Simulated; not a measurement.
# GaH3 (SMILES [H][Ga]([H])[H]): CCSDT(Q)/STO-3G

Aim: the vertical ionisation energy of GaH3 at CCSDT(Q)/STO-3G, from 2 runs. 

Program for the calculation: unnamed code.

**1. The molecule**

The species is GaH3 (4 atoms), meant as a singlet with charge 0. SMILES: `[H][Ga]([H])[H]`. Geometry: a GFN2-xTB relaxation, a rough one for these elements and not checked as a minimum.

Bond lengths: Ga1–H2 1.567 Å, Ga1–H3 1.567 Å, Ga1–H4 1.566 Å. Angles: H2–Ga1–H3 120.0°, H2–Ga1–H4 120.0°, H3–Ga1–H4 120.0°.

**2. The energy at CCSDT(Q)/STO-3G**

run.yaml reads:

```yaml
crystal:
  periodic: [false, false, false]
  atoms:
    - {symbol: Ga, position_ang: [-0.000160, 0.000060, 0.001280]}
    - {symbol: H, position_ang: [1.566090, -0.029140, 0.013370]}
    - {symbol: H, position_ang: [-0.757820, 1.371010, -0.018620]}
    - {symbol: H, position_ang: [-0.808110, -1.341930, 0.003970]}
basis:
  gaussian:
    orbitals: STO-3G
correlation:
  method: ccsdt_q
  frozen_orbitals: {Ga: 9, H: 0}
accuracy: high
scf:
  omitted_lower_state_checks: [cluster_reference, increment]
```

Command:

```console
$ dft run run.yaml --threads 1 --pin off --max-ram 2610MiB --events-out events.jsonl --progress --plain --runs-dir runs
```

The program printed:

```text
Warning: RAYON_NUM_THREADS=1 ignored (pool sized by the plan → 1); use --threads N
[... 16 lines left out ...]
9 core orbitals not correlated: weight in the atoms' cores, before any rotation towards them, 1.000 or more for the frozen orbitals, at most 0.000 for the correlated occupied ones
[... 134 lines left out ...]
Total energy: -51773.68612675 eV, -1902.6478716931 hartree
Checks for a lower state left out: cluster_reference, increment
```

Run time: 1.1 s. Hardware: 1 thread of Arm Neoverse V1, shared host.

**3. The doublet cation, same level**

run.yaml reads:

```yaml
basis:
  gaussian: {orbitals: STO-3G}
crystal:
  periodic: [false, false, false]
  atoms:
    - symbol: Ga
      position_ang: [-0.000160, 0.000060, 0.001280]
    - symbol: H
      position_ang: [1.566090, -0.029140, 0.013370]
    - symbol: H
      position_ang: [-0.757820, 1.371010, -0.018620]
    - symbol: H
      position_ang: [-0.808110, -1.341930, 0.003970]
total_charge: 1
magnetization: {spin_polarized: true, initial_magnetization: 1}
correlation: {method: ccsdt_q, frozen_orbitals: {Ga: 9, H: 0}}
accuracy: high
scf: {omitted_lower_state_checks: [cluster_reference, increment]}
```

Command:

```console
$ dft run run.yaml --threads 1 --pin off --max-ram 2610MiB --events-out events.jsonl --progress --plain --runs-dir runs
```

The program printed:

```text
Warning: RAYON_NUM_THREADS=1 ignored (pool sized by the plan → 1); use --threads N
[... 19 lines left out ...]
9 core orbitals not correlated: weight in the atoms' cores, before any rotation towards them, 0.999 or more for the frozen orbitals, at most 0.001 for the correlated occupied ones
[... 145 lines left out ...]
Total energy: -51770.04627893 eV, -1902.5141097529 hartree
Checks for a lower state left out: cluster_reference, increment
```

It took 3.6 s on 1 thread of Arm Neoverse V1, shared host.

**4. Outcome**

At CCSDT(Q)/STO-3G, 9 core orbitals frozen:

```
                                                   quantity           value
                                 singlet GaH3: total energy  -1902.64787 Eh
  singlet GaH3: correlation energy (9 core orbitals frozen)       -73.8 mEh
                                singlet GaH3: T1 diagnostic           0.052
                               doublet cation: total energy  -1902.51411 Eh
doublet cation: correlation energy (9 core orbitals frozen)       -53.4 mEh
          doublet cation: ⟨S²⟩ of the reference determinant           0.751
                              doublet cation: T1 diagnostic           0.004
         vertical ionisation energy (to the doublet cation)        3.640 eV
```

In words: The vertical ionisation energy comes to 3.64 eV (84 kcal/mol). In a minimal basis such a difference can be off by several eV, whatever the method. The T1 diagnostic (singlet GaH3) of 0.052 is above the customary mark for such species, so a single reference may not serve. The restricted solution (singlet GaH3) is unstable to spin breaking: an unrestricted one lies lower.
